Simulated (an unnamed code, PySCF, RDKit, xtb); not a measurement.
# Isomers of Si2H4O2F2, a sample narrowed down, part 4 of 4

A sample of isomers of Si2H4O2F2 is drawn. Aim: find which of them has the lowest free energy at 298.15 K, then its properties. The sample is small against all isomers, and the most stable one of this formula need not be in it.

xtb, the unnamed code and PySCF; isolated molecules.

### Step 16. Electronic excitations (TD-PBE0/def2-SVPD)

An in-house driver calls PySCF's response routines at TD-PBE0/def2-SVPD; it has no typed input.

Log:

```text
coarse grid: 10072 points
cycle   1  E = -930.4481877001  dE =  5.824e-01  |g| = 1.041e+00  |ddm| = 4.495e+00
cycle   2  E = -930.2336166615  dE =  2.146e-01  |g| = 1.504e+00  |ddm| = 2.740e+00
cycle   3  E = -930.6377181229  dE = -4.041e-01  |g| = 1.039e-01  |ddm| = 1.433e+00
cycle   4  E = -930.6393096383  dE = -1.592e-03  |g| = 5.677e-02  |ddm| = 1.758e-01
cycle   5  E = -930.6398390328  dE = -5.294e-04  |g| = 5.141e-03  |ddm| = 4.415e-02
cycle   6  E = -930.6398439671  dE = -4.934e-06  |g| = 1.460e-03  |ddm| = 1.101e-02
final grid: 90968 points
cycle   7  E = -930.7651735720  dE = -1.247e-05  |g| = 7.176e-03  |ddm| = 4.253e-02
cycle   8  E = -930.7651595554  dE =  1.402e-05  |g| = 1.128e-02  |ddm| = 1.609e-02
cycle   9  E = -930.7651828509  dE = -2.330e-05  |g| = 5.225e-04  |ddm| = 9.925e-03
cycle  10  E = -930.7651828982  dE = -4.736e-08  |g| = 1.440e-04  |ddm| = 6.150e-04
cycle  11  E = -930.7651829015  dE = -3.335e-09  |g| = 2.762e-05  |ddm| = 1.560e-04
cycle  12  E = -930.7651829017  dE = -1.830e-10  |g| = 6.298e-06  |ddm| = 5.167e-05
converged SCF energy = -930.7651829017

Static polarisability (au): isotropic 55.152, principal 50.950 52.528 61.978

Singlet excitations
state   eV       nm        f      main configurations
  1   7.6056    163.0   0.00007   H->L 0.89, H->L+1 0.10
  2   7.7196    160.6   0.00182   H-1->L 0.89, H-1->L+1 0.10
  3   8.5391    145.2   0.02230   H-2->L 0.78, H-2->L+1 0.10, H-1->L+1 0.09
  4   8.7415    141.8   0.01795   H->L+1 0.76, H->L+2 0.14
  5   8.8737    139.7   0.01405   H-1->L+1 0.66, H-1->L+2 0.18
  6   9.0022    137.7   0.07510   H->L+2 0.83, H->L+1 0.10
  7   9.0948    136.3   0.06276   H-1->L+2 0.73, H-1->L+1 0.10
  8   9.1285    135.8   0.00450   H->L+3 0.30, H->L+4 0.23, H-1->L+3 0.21

Triplet excitations (Tamm-Dancoff, eV): 7.1795 7.2830 8.1378
```

The roots found:

```tsv
excited state	energy (eV)	strength
1	7.606	0.0001
2	7.720	0.0018
3	8.539	0.0223
4	8.742	0.0180
5	8.874	0.0140
6	9.002	0.0751
7	9.095	0.0628
8	9.129	0.0045
```

### Step 17. NMR shieldings (GIAO PBE0/pcSseg-1)

An in-house driver calls PySCF's response routines at GIAO PBE0/pcSseg-1; it has no typed input.

Log:

```text
coarse grid: 10072 points
cycle   1  E = -930.8742970598  dE =  6.163e-01  |g| = 1.124e+00  |ddm| = 3.004e+00
cycle   2  E = -930.6715911650  dE =  2.027e-01  |g| = 1.579e+00  |ddm| = 1.469e+00
cycle   3  E = -931.0778017659  dE = -4.062e-01  |g| = 1.039e-01  |ddm| = 9.106e-01
cycle   4  E = -931.0792671313  dE = -1.465e-03  |g| = 5.464e-02  |ddm| = 8.666e-02
cycle   5  E = -931.0797102355  dE = -4.431e-04  |g| = 5.584e-03  |ddm| = 2.734e-02
cycle   6  E = -931.0797144646  dE = -4.229e-06  |g| = 1.654e-03  |ddm| = 4.715e-03
final grid: 90968 points
cycle   7  E = -931.1438560662  dE = -1.824e-05  |g| = 8.241e-03  |ddm| = 1.030e-02
cycle   8  E = -931.1438404308  dE =  1.564e-05  |g| = 1.258e-02  |ddm| = 1.049e-02
cycle   9  E = -931.1438667403  dE = -2.631e-05  |g| = 6.070e-04  |ddm| = 6.679e-03
cycle  10  E = -931.1438667919  dE = -5.160e-08  |g| = 2.231e-04  |ddm| = 4.407e-04
cycle  11  E = -931.1438667991  dE = -7.128e-09  |g| = 3.999e-05  |ddm| = 1.227e-04
cycle  12  E = -931.1438667993  dE = -2.294e-10  |g| = 1.099e-05  |ddm| = 3.193e-05
converged SCF energy = -931.1438667993

GIAO shielding tensors (ppm)
atom      isotropic    diamagn.    paramagn.     s11        s22        s33       span
  0 F      329.391     467.998    -138.607    284.241    292.453    411.478    127.237
  1 F      330.371     471.002    -140.631    283.872    296.243    411.000    127.128
  2 O      292.695     386.775     -94.080    268.117    277.501    332.466     64.348
  3 O      308.340     398.516     -90.176    278.515    306.847    339.659     61.144
  4 Si     443.053     878.956    -435.903    419.956    435.971    473.233     53.276
  5 Si     383.976     878.268    -494.292    343.479    350.865    457.585    114.106
  6 H       29.155      27.507       1.649     21.026     22.993     43.448     22.422
  7 H       26.166      29.364      -3.198     22.749     24.763     30.987      8.238
  8 H       26.162      28.879      -2.717     22.765     24.672     31.049      8.284
  9 H       26.303      28.192      -1.889     23.003     24.517     31.389      8.385
```

Isotropic shieldings, averaged over atoms that the bond graph makes equivalent (absolute, not shifts):

```tsv
atoms	shielding (ppm)
F1, F2	329.9
O3	292.7
O4	308.3
Si5	443.1
Si6	384.0
H7	29.16
H8, H9, H10	26.21
```

### Step 18. The cation at the same geometry (PBE0/def2-SVPD)

input.yaml

```yaml
crystal:
  periodic: [false, false, false]
  atoms:
    - symbol: F
      position_ang: [-2.005866, -0.249342, -2.410320]
    - symbol: F
      position_ang: [-2.274291, -0.633073, 0.099786]
    - symbol: O
      position_ang: [-0.901877, -2.413093, -1.335186]
    - symbol: O
      position_ang: [0.107485, -0.018473, -0.842723]
    - symbol: Si
      position_ang: [-1.251289, -0.838396, -1.123008]
    - symbol: Si
      position_ang: [0.984747, 0.907130, 0.232710]
    - symbol: H
      position_ang: [-1.605692, -2.998758, -1.627788]
    - symbol: H
      position_ang: [1.149122, 0.165027, 1.515131]
    - symbol: H
      position_ang: [0.271565, 2.191425, 0.484923]
    - symbol: H
      position_ang: [2.313241, 1.171141, -0.381218]
basis:
  gaussian:
    orbitals: def2-SVPD
total_charge: 1
magnetization:
  spin_polarized: true
  initial_magnetization: 1
hamiltonian:
  xc: {name: PBE0}
```

The run is started by

```
$ dft run input.yaml --threads 2 --pin off --max-ram 4350MiB --events-out events.jsonl --progress --plain --runs-dir runs
```

Log (excerpt; [...] marks lines left out):

```text
Warning: RAYON_NUM_THREADS=2 ignored (pool sized by the plan → 2); use --threads N
[... 2 set-up lines as earlier in the session ...]
[...]
1486 factors; their error is unknown
[...]
mean field -25315.73158602 eV, -930.3359761672 hartree, gradient 3.0e-6 eV, S^2 0.758912; 13 other end points of the search recorded, 0 dependent functions left out
reference -25315.73162977 eV, -930.3359777749 hartree; 33, 32 occupied and 139, 140 virtual orbitals, 1486 factors
Total energy: -25315.73162977 eV, -930.3359777749 hartree
```

Wall time 38 s (2 threads of Intel Xeon 6975P-C (Granite Rapids), shared host); peak memory 0.97 GiB.

Difference from the parent: 11.68 eV.

### Step 19. The anion at the same geometry (PBE0/def2-SVPD)

input.yaml, as its differences from that of step 18:

```diff
@@ -26,3 +26,4 @@
     orbitals: def2-SVPD
-total_charge: 1
+scf:
+  lower_state_search: "off"
 magnetization:
@@ -30,3 +31,4 @@
   initial_magnetization: 1
+total_charge: -1
 hamiltonian:
-  xc: {name: PBE0}
+  xc: pbe0
```

The run is started by

```
$ dft run input.yaml --threads 2 --pin off --max-ram 4350MiB --events-out events.jsonl --progress --plain --runs-dir runs
```

Log (excerpt; [...] marks lines left out):

```text
Warning: RAYON_NUM_THREADS=2 ignored (pool sized by the plan → 2); use --threads N
[... 2 set-up lines as earlier in the session ...]
[...]
1486 factors; their error is unknown
[...]
mean field -25326.60667793 eV, -930.7356284234 hartree, gradient 3.4e-6 eV, S^2 0.750833; 0 other end points of the search recorded, 0 dependent functions left out
reference -25326.60672240 eV, -930.7356300577 hartree; 34, 33 occupied and 138, 139 virtual orbitals, 1486 factors
Total energy: -25326.60672240 eV, -930.7356300577 hartree
Checks for a lower state left out: stability, starts, cluster_reference, orbital_swaps, neighbouring_geometries, increment
```

It took 3.9 s on 2 threads of Intel Xeon 6975P-C (Granite Rapids), shared host; peak memory 0.58 GiB.

Parent less the species with the added electron: -0.80 eV. The extra electron isn't bound at this geometry, so the number measures the basis, not the molecule.

### Step 20. The triplet at the same geometry (PBE0/def2-SVPD)

input.yaml

```yaml
crystal:
  periodic: [false, false, false]
  atoms:
    - {symbol: F, position_ang: [-2.005866, -0.249342, -2.410320]}
    - {symbol: F, position_ang: [-2.274291, -0.633073, 0.099786]}
    - {symbol: O, position_ang: [-0.901877, -2.413093, -1.335186]}
    - {symbol: O, position_ang: [0.107485, -0.018473, -0.842723]}
    - {symbol: Si, position_ang: [-1.251289, -0.838396, -1.123008]}
    - {symbol: Si, position_ang: [0.984747, 0.907130, 0.232710]}
    - {symbol: H, position_ang: [-1.605692, -2.998758, -1.627788]}
    - {symbol: H, position_ang: [1.149122, 0.165027, 1.515131]}
    - {symbol: H, position_ang: [0.271565, 2.191425, 0.484923]}
    - {symbol: H, position_ang: [2.313241, 1.171141, -0.381218]}
basis:
  gaussian:
    orbitals: def2-SVPD
magnetization:
  spin_polarized: true
  initial_magnetization: 2
hamiltonian:
  xc: pbe0
```

The run is started by

```
$ dft run input.yaml --threads 2 --pin off --max-ram 4350MiB --events-out events.jsonl --progress --plain --runs-dir runs
```

Log (excerpt; [...] marks lines left out):

```text
Warning: RAYON_NUM_THREADS=2 ignored (pool sized by the plan → 2); use --threads N
[... 2 set-up lines as earlier in the session ...]
[...]
1486 factors; their error is unknown
[...]
mean field -25320.13447487 eV, -930.4977793480 hartree, gradient 6.2e-6 eV, S^2 2.008117; 4 other end points of the search recorded, 0 dependent functions left out
reference -25320.13452309 eV, -930.4977811200 hartree; 34, 32 occupied and 138, 140 virtual orbitals, 1486 factors
Total energy: -25320.13452309 eV, -930.4977811200 hartree
```

It took 17 s on 2 threads of Intel Xeon 6975P-C (Granite Rapids), shared host; peak memory 0.97 GiB.

It lies 7.28 eV above the singlet.

### Step 21. Outcome

This closing draws on all 4 parts.

```
                                                       quantity                                                                    value
                                         lowest structure found                                          O[Si](F)(F)O[SiH3], singlet, C1
                                                  next finalist                    O[Si](F)(F)O[SiH3], singlet, 0.5 kcal/mol higher in G
                      share at equilibrium, among the finalists                                                                   64.4 %
                                                         funnel  28 starts, 22 minima at GFN2-xTB, 9 screening runs, 5 relaxed, 4 ranked
harmonic wavenumbers, lowest and highest (PBE0-D3(BJ)/def2-SVP)                                                         24 and 3948 cm⁻¹
                            rotational constants, same geometry                                            0.1275, 0.04516, 0.04474 cm⁻¹
                                 dipole moment (PBE0/def2-SVPD)                                                                   0.89 D
                                   HOMO energy (PBE0/def2-SVPD)                                                                 -9.45 eV
                                   LUMO energy (PBE0/def2-SVPD)                                                                 -0.48 eV
                                 HOMO–LUMO gap (PBE0/def2-SVPD)                                                                  8.97 eV
                          lowest excitation (TD-PBE0/def2-SVPD)                                                      7.61 eV (f = 0.000)
                   strongest of the states computed, same level                                                      9.00 eV (f = 0.075)
            lowest triplet excitation, same level, Tamm-Dancoff                                                                  7.18 eV
                                     vertical ionisation energy                                                                 11.68 eV
                                     vertical electron affinity                       -0.80 eV (unbound: the value depends on the basis)
                                  vertical triplet less singlet                                                                 +7.28 eV
```

In words: `O[Si](F)(F)O[SiH3]` comes out lowest. The next finalist is drawn with the same bonds. At 0.5 kcal/mol the two aren't resolved. With modes this soft, harmonic terms can't settle so small a difference. HF/STO-3G, r2SCAN-D4/def2-SVP, PBE0-D3(BJ)/def2-SVP, HF/def2-SVP and MP2/def2-SVP already put its bonding pattern lowest among the structures in one piece; GFN2-xTB favours the singlet O[Si@H](F)O[SiH2]F (c914a, not a finalist). 3 minima inside the window were never screened. Lowest found is not proven lowest: the search is finite, and each finalist counts with one conformer. Only 8 drawn patterns were tried, so whole families of isomers are missing, and the result ranks this sample alone.
